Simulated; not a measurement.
# Al5GaSb6: the cost of one run

Computed with an electronic-structure code (DFT PBE, scalar-relativistic, plane waves, PAW, unless a step's input says otherwise).

## Step 1: The starting structure

It takes space group P-4m2 (No. 115, tetragonal). The conventional cell has a = 4.406 Å, b = 4.406 Å, c = 18.626 Å, α = 90.00°, β = 90.00°, γ = 90.00°. Al (site symmetry 2mm) has 4 Sb at 2.70 Å as nearest neighbours. Al (site symmetry 2mm) is surrounded by 4 Sb at 2.69 to 2.70 Å. Around Al (site symmetry -4m2) lie 4 Sb at 2.70 Å. Ga (site symmetry -4m2) has 4 Sb at 2.69 Å as nearest neighbours. Sb (site symmetry 2mm) has 4 Al at 2.70 Å as nearest neighbours. Sb (site symmetry 2mm) is surrounded by 2 Ga at 2.69 Å and 2 Al at 2.69 Å.

As a file:

```xyz
12
Lattice="4.4056 0.0000 0.0000 0.0000 4.4056 0.0000 0.0000 0.0000 18.6257" Properties=species:S:1:pos:R:3 pbc="T T T"
Al    0.0000    0.0000    3.1078
Al    2.2028    2.2028    6.2166
Al    2.2028    2.2028   12.4091
Al    0.0000    0.0000   15.5179
Al    2.2028    2.2028    0.0000
Ga    0.0000    0.0000    9.3129
Sb    2.2028    0.0000   17.0721
Sb    0.0000    2.2028    1.5536
Sb    2.2028    0.0000    4.6619
Sb    0.0000    2.2028    7.7651
Sb    2.2028    0.0000   10.8606
Sb    0.0000    2.2028   13.9638
```

It is the end of an earlier relaxation with the same method, from a generated guess; it is a trial structure. At a tolerance of 0.02 Å it has space group P-4m2 (No. 115); it has 30.13 Å³/atom, an uncorrected energy of -0.17 eV/atom over the elements.

## Step 2: Bands, states and charges

The input, input.yaml:

```yaml
crystal:
  lattice:
    - [4.4055514047, 0.0, 0.0]
    - [0.0, 4.4055514047, 0.0]
    - [0.0, 0.0, 18.6257001775]
  atoms:
    - { symbol: Al, position: [0.0, 0.0, 0.1668543143] }
    - { symbol: Al, position: [0.5, 0.5, 0.3337631823] }
    - { symbol: Al, position: [0.5, 0.5, 0.6662368177] }
    - { symbol: Al, position: [0.0, 0.0, 0.8331456857] }
    - { symbol: Al, position: [0.5, 0.5, 0.0] }
    - { symbol: Ga, position: [0.0, 0.0, 0.5] }
    - { symbol: Sb, position: [0.5, 0.0, 0.9165901509] }
    - { symbol: Sb, position: [0.0, 0.5, 0.0834098491] }
    - { symbol: Sb, position: [0.5, 0.0, 0.2502918718] }
    - { symbol: Sb, position: [0.0, 0.5, 0.4169035282] }
    - { symbol: Sb, position: [0.5, 0.0, 0.5830964718] }
    - { symbol: Sb, position: [0.0, 0.5, 0.7497081282] }
basis:
  ecutwfc: 420
kpoints:
  mp_grid: { grid: [6, 6, 2] }
  band_path:
    path:
      - [[0.0, 0.0, 0.0], [0.0, 0.5, 0.0], [0.5, 0.5, 0.0], [0.0, 0.0, 0.0], [0.0, 0.0, 0.5], [0.0, 0.5, 0.5], [0.5, 0.5, 0.5], [0.0, 0.0, 0.5]]
      - [[0.0, 0.5, 0.0], [0.0, 0.5, 0.5]]
      - [[0.5, 0.5, 0.0], [0.5, 0.5, 0.5]]
    npoints: 10
hamiltonian:
  xc: pbe
scf:
  occupations: { method: gaussian, width: 0.02 }
  n_extra_bands: 30
output:
  forces: true
  stress: true
  eigenvalues: true
  populations: true
  dos: { projected: true, de: 0.02, nscf_kmesh: { grid: [9, 9, 3] } }
  bader: false
```

Run with:

```console
$ dft run input.yaml --threads 1 --pin off --max-ram 2560MiB --backend cpu --events-out ev --progress --plain --runs-dir out
```

**Question.** How long does this run take on 1 thread of Intel Xeon Platinum 8488C (Sapphire Rapids), shared host, and how much memory does it need?

About 4.1 min, with a peak of 1.8 GiB.
